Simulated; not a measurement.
# RbMn3: one candidate structure, part 2 of 2

Where does RbMn3 go from the start given, Cu3Au (L1_2) type (Pm-3m, No. 221)?

DFT PBE, scalar-relativistic, plane waves, PAW. Earlier steps stand in the parts before.

## (4) Relaxing again on a mesh for the new cell

input.yaml reads:

```yaml
crystal:
  lattice:
    - [4.4065041459, 0.0, 0.0]
    - [0.0, 4.4065041459, 0.0]
    - [0.0, 0.0, 4.4065041459]
  atoms:
    - { symbol: Rb, position: [0.0, 0.0, 0.0] }
    - { symbol: Mn, position: [0.0, 0.5, 0.5], spin: 4.18 }
    - { symbol: Mn, position: [0.5, 0.0, 0.5], spin: 4.18 }
    - { symbol: Mn, position: [0.5, 0.5, 0.0], spin: 4.18 }
basis:
  ecutwfc: 420
kpoints:
  mp_grid: { grid: [10, 10, 10] }
hamiltonian:
  xc: pbe
scf:
  occupations: { method: gaussian, width: 0.1 }
output:
  forces: true
  stress: true
  eigenvalues: true
  populations: true
magnetization:
  spin_polarized: true
relax:
  adjacent_minimum: "off"
  f_tol: 0.01
  max_steps: 80
  cell: { stress_tol: 0.05 }
```

On the command line:

```
$ dft run input.yaml --threads 1 --pin off --max-ram 2560MiB --backend cpu --events-out ev --progress --plain --runs-dir out
```

Log, cut to the lines that bear on the results:

```text
Warning: RAYON_NUM_THREADS=1 ignored (pool sized by the plan → 1); use --threads N
[...]
Pseudopotentials: kind: paw
Pseudopotential: Rb, paw, valence charge 9, recommended cutoff 420 eV (normal), Rb.paw
Pseudopotential: Mn, paw, valence charge 15, recommended cutoff 420 eV (normal), Mn.paw
Functional definition: PBE
[...]
Crystal: 4 atoms, lattice volume = 85.562 Å³
Basis set: ecut = 420 eV, 1743 PW (Γ), exchange–correlation on 60×60×60 points (8 copies of the dense FFT grid, shifted against one another)
Bands: 40, of which v1, the nominal top of the filled ones, is band 27 counted from 1 (26 counted from 0)
Symmetry: 48 space group operations
Space group: Pm-3m (ITA 221), of the structure as read, at distance tolerance 4.4e-5 Å
Magnetic group: BNS 221.92 (UNI 1594), of the structure as read, at distance tolerance 4.4e-5 Å
k-points: 56 of 1000
[...]
Starting moments: Σ|m| = 12.54 μB on 3 of 4 sites
[...]
--- Band table (eV; the first three rows and the last of 112) ---
[...]
--- Relaxed structure (2 steps of the walk, 2 accepted, 1 SCFs on fresh bases) ---
  F+E_penalty+E_count = -14957.77564248 eV   max|allowed force component| = 1.696e-29 eV/Å   (the final SCF, on the basis selected at the relaxed cell)
  cell:  # Å, volume = 85.7047 Å³
    - [4.40894686084592, 7.993361585591555e-36, -2.8086478355647186e-35]
    - [7.993361585591555e-36, 4.40894686084592, -8.024708101613482e-36]
    - [-2.8086478355647186e-35, 0.0, 4.40894686084592]
  atoms:
    - { symbol: Rb, position: [-4.168179269430117e-41, 2.431437907167568e-41, 1.736741362262549e-42] }
    - { symbol: Mn, position: [1.2157189535866985e-40, 0.5, 0.5] }
    - { symbol: Mn, position: [0.5, -2.431437907170056e-41, 0.5] }
    - { symbol: Mn, position: [0.5, 0.5, -5.21022408644695e-42] }
--- Löwdin populations: 4 sites ---
  site symbol       q [e]    m [muB]
     0     Rb      8.7924    -0.0032
     1     Mn     14.7931     3.9141
     2     Mn     14.7931     3.9141
     3     Mn     14.7931     3.9141
  spilling = 0.015338 (of n_electrons = 54.000000)
```

Wall time 76 s (1 thread of Arm Neoverse V1, shared host); peak memory 0.55 GiB.

The steps of the relaxation:

| step | energy from step 1 (eV/cell) | largest force component (eV/Å) | pressure (GPa) | volume (Å³) |
| --- | --- | --- | --- | --- |
| 1 | 0.0000 | 0.0000 | 0.07 | 85.56 |
| 2 | 0.0000 | 0.0000 | 0.02 | 85.70 |
| 3 | 0.0000 | 0.0000 | 0.02 | 85.70 |

Step 1 is the start. Step 3 repeats the geometry before it on a plane-wave basis chosen anew for that cell, so its energy need not be comparable with the rows above.

|  | before | after | change |
| --- | --- | --- | --- |
| a (Å) | 4.407 | 4.409 | +0.1 % |
| b (Å) | 4.407 | 4.409 | +0.1 % |
| c (Å) | 4.407 | 4.409 | +0.1 % |
| volume (Å³/atom) | 21.39 | 21.43 | +0.2 % |
| shortest distance (Å) | 3.116 | 3.118 | +0.1 % |
| space group (0.01 Å) | Pm-3m | Pm-3m | same |

Forces and stress were held to the start's 48 operations: a distortion of lower symmetry was not tested.

By site:

| atom | moment in the atom's sphere (μB) | Löwdin electrons |
| --- | --- | --- |
| Rb1 | 0.00 | 8.79 |
| Mn2 | 3.81 | 14.79 |
| Mn3 | 3.81 | 14.79 |
| Mn4 | 3.81 | 14.79 |

The Löwdin counts miss 0.83 of the 54 electrons, which the atomic orbitals do not span, so they are no charges.

## (5) Reference for the rattle test

input.yaml reads:

```yaml
crystal:
  lattice:
    - [-4.4089468608, 0.0, 0.0]
    - [0.0, 0.0, -4.4089468608]
    - [0.0, -8.8178937217, 0.0]
  atoms:
    - { symbol: Rb, position: [0.0, 1.0, 1.0] }
    - { symbol: Rb, position: [0.0, 1.0, 0.5] }
    - { symbol: Mn, position: [1.0, 0.5, 0.75], spin: 4.19 }
    - { symbol: Mn, position: [1.0, 0.5, 0.25], spin: 4.19 }
    - { symbol: Mn, position: [0.5, 0.5, 0.5], spin: 4.19 }
    - { symbol: Mn, position: [0.5, 0.5, 0.0], spin: 4.19 }
    - { symbol: Mn, position: [0.5, 1.0, 0.75], spin: 4.19 }
    - { symbol: Mn, position: [0.5, 0.0, 0.25], spin: 4.19 }
basis:
  ecutwfc: 420
kpoints:
  mp_grid: { grid: [6, 6, 4] }
hamiltonian:
  xc: pbe
scf:
  occupations: { method: gaussian, width: 0.1 }
output:
  forces: true
  stress: true
  eigenvalues: true
  populations: true
magnetization:
  spin_polarized: true
```

On the command line:

```
$ dft run input.yaml --threads 1 --pin off --max-ram 2560MiB --backend cpu --events-out ev --progress --plain --runs-dir out
```

Log:

```text
Warning: RAYON_NUM_THREADS=1 ignored (pool sized by the plan → 1); use --threads N
[... 9 set-up lines as earlier in the session ...]
Crystal: 8 atoms, lattice volume = 171.409 Å³
Basis set: ecut = 420 eV, 3429 PW (Γ), exchange–correlation on 60×60×120 points (8 copies of the dense FFT grid, shifted against one another)
Bands: 80, of which v1, the nominal top of the filled ones, is band 54 counted from 1 (53 counted from 0)
Symmetry: 32 space group operations
Space group: Pm-3m (ITA 221), of the structure as read, at distance tolerance 5.6e-5 Å
Magnetic group: BNS 221.92 (UNI 1594), of the structure as read, at distance tolerance 5.6e-5 Å
k-points: 30 of 144
[... 6 set-up lines as earlier in the session ...]
Starting moments: Σ|m| = 25.14 μB on 6 of 8 sites
[... 2 set-up lines as earlier in the session ...]
iter 1 solved again at ethr=6.24e-4 eV; its pass at ethr=3.10e-3 eV (dr2=6.74e-1 eV) is discarded
SCF iter   1: F=—  HF=-29913.656027 eV  |F-HF|=—  |Δ(HF+E_count)|=         —  Δρ=1.83e-2 (↑1.83e-2 ↓9.18e-3)  dr2=7.03e-1  dr2_m=1.76e-1  M=23.518 μB ∫|m|=23.747 μB  β_m=0.30  ethr=6.24e-4  ⟨swp⟩=1.9  Hψ=25006  notcnv=0
Mixer restart at iter 1: flushing history
preconditioner: auto → Kerker (q_TF=auto, 2.526 Å⁻¹)  [metal: Δε(μ)=0.004 eV  Ē_g=7.074 eV  σ=0.100 eV  W_gap=0.02  n_scr=46 (ndim 8)  ℏωp=21.2 eV  f_vac=0.000  D(μ)=12.17/eV (n_scr^D=150)]
spin=Collinear: Kerker preconditioning applied to the charge; magnetization (m = ρ↑ − ρ↓) channel mixes plain (no charge-response kernel on spin).
SCF iter   2: F=—  HF=-29913.808267 eV  |F-HF|=—  |Δ(HF+E_count)|=   1.52e-1  Δρ=7.65e-3 (↑6.82e-3 ↓7.65e-3)  dr2=5.53e-2  dr2_m=6.11e-2  M=23.474 μB ∫|m|=23.753 μB  β_m=0.35  ethr=6.24e-4  ⟨swp⟩=2.0  Hψ=7363  notcnv=0
SCF iter   3: F=—  HF=-29914.489026 eV  |F-HF|=—  |Δ(HF+E_count)|=   6.81e-1  Δρ=7.58e-3 (↑5.44e-3 ↓7.58e-3)  dr2=1.07e-1  dr2_m=3.09e-2  M=23.354 μB ∫|m|=23.668 μB  β_m=0.27  ethr=5.12e-5  ⟨swp⟩=2.0  Hψ=7630  notcnv=0  defer=11
SCF iter   4: F=—  HF=-29915.335082 eV  |F-HF|=—  |Δ(HF+E_count)|=   8.46e-1  Δρ=6.08e-3 (↑2.03e-3 ↓6.08e-3)  dr2=8.92e-2  dr2_m=1.76e-2  M=23.117 μB ∫|m|=23.483 μB  β_m=0.68  ethr=5.12e-5  ⟨swp⟩=2.0  Hψ=9074  notcnv=0  defer=187
SCF iter   5: F=—  HF=-29915.562095 eV  |F-HF|=—  |Δ(HF+E_count)|=   2.27e-1  Δρ=1.86e-3 (↑1.86e-3 ↓9.14e-4)  dr2=1.05e-2  dr2_m=1.14e-3  M=22.936 μB ∫|m|=23.351 μB  β_m=0.84  ethr=5.12e-5  ⟨swp⟩=2.5  Hψ=8891  notcnv=0  defer=403
SCF iter   6: F=—  HF=-29915.558946 eV  |F-HF|=—  |Δ(HF+E_count)|=   3.15e-3  Δρ=4.98e-4 (↑4.98e-4 ↓3.96e-4)  dr2=2.73e-3  dr2_m=6.22e-5  M=22.936 μB ∫|m|=23.356 μB  β_m=0.92  ethr=9.76e-6  ⟨swp⟩=2.0  Hψ=6326  notcnv=0  defer=400
SCF iter   7: F=—  HF=-29915.558211 eV  |F-HF|=—  |Δ(HF+E_count)|=   7.35e-4  Δρ=4.89e-4 (↑4.89e-4 ↓2.65e-4)  dr2=6.84e-4  dr2_m=5.24e-5  M=22.935 μB ∫|m|=23.361 μB  β_m=0.83  ethr=2.52e-6  ⟨swp⟩=2.0  Hψ=6146  notcnv=0  defer=400
SCF iter   8: F=—  HF=-29915.558146 eV  |F-HF|=—  |Δ(HF+E_count)|=   6.52e-5  Δρ=2.63e-4 (↑2.63e-4 ↓1.34e-4)  dr2=1.32e-4  dr2_m=2.89e-5  M=22.936 μB ∫|m|=23.363 μB  β_m=0.87  ethr=6.34e-7  ⟨swp⟩=2.0  Hψ=7661  notcnv=0  defer=400
SCF iter   9: F=—  HF=-29915.558138 eV  |F-HF|=—  |Δ(HF+E_count)|=   7.85e-6  Δρ=9.12e-5 (↑9.12e-5 ↓4.91e-5)  dr2=2.26e-5  dr2_m=2.69e-6  M=22.936 μB ∫|m|=23.365 μB  β_m=0.94  ethr=1.22e-7  ⟨swp⟩=2.0  Hψ=5963  notcnv=0  defer=400
SCF iter  10: F=—  HF=-29915.558144 eV  |F-HF|=—  |Δ(HF+E_count)|=   6.39e-6  Δρ=3.05e-5 (↑8.43e-6 ↓3.05e-5)  dr2=2.12e-6  dr2_m=2.73e-7  M=22.936 μB ∫|m|=23.366 μB  β_m=0.97  ethr=2.09e-8  ⟨swp⟩=2.5  Hψ=7218  notcnv=0  defer=400
SCF iter  11: F=—  HF=-29915.558145 eV  |F-HF|=—  |Δ(HF+E_count)|=   2.94e-7  Δρ=1.38e-5 (↑1.22e-5 ↓1.38e-5)  dr2=8.89e-7  dr2_m=6.47e-8  M=22.936 μB ∫|m|=23.366 μB  β_m=0.98  ethr=1.97e-9  ⟨swp⟩=2.3  Hψ=7460  notcnv=0  defer=400
SCF iter  12: F=—  HF=-29915.558145 eV  |F-HF|=—  |Δ(HF+E_count)|=   1.57e-8  Δρ=2.74e-6 (↑2.04e-6 ↓2.74e-6)  dr2=4.26e-8  dr2_m=1.23e-9  M=22.936 μB ∫|m|=23.366 μB  β_m=0.99  ethr=8.24e-10  ⟨swp⟩=2.0  Hψ=6077  notcnv=0  defer=400
SCF iter  13: F=—  HF=-29915.558145 eV  |F-HF|=—  |Δ(HF+E_count)|=   5.21e-9  Δρ=2.87e-6 (↑6.62e-7 ↓2.87e-6)  dr2=2.27e-8  dr2_m=2.36e-9  M=22.936 μB ∫|m|=23.366 μB  β_m=1.00  ethr=3.94e-11  ⟨swp⟩=2.0  Hψ=6122  notcnv=0  defer=400
```

It took 85 s on 1 thread of Arm Neoverse V1, shared host.

Time ran out before the run ended; nothing from it is used below.

The cell is 2 times the relaxed one, so that distortions of longer period can show.

## (6) Results

The summary covers parts 1 to 2. Changes of volume or cell count from the first structure of part 1.

Formation energies count from the elements, computed with the same settings in runs not shown here.

```
                          quantity                                                                      value
                              cell  a = 4.409 Å, b = 4.409 Å, c = 4.409 Å, α = 90.00°, β = 90.00°, γ = 90.00°
                       space group                                                            Pm-3m (No. 221)
                            volume                                                              21.43 Å³/atom
                   gap on the mesh                                                               none (metal)
formation energy from the elements                                                             +1.543 eV/atom
                    largest moment                                                                    3.81 μB
```

In words: The space group stayed Pm-3m, and from the first guess the volume went from 19.58 to 21.43 Å³/atom. The formation energy of +1.54 eV/atom is positive, so the elements lie lower than this structure; another structure of the compound can lie lower.
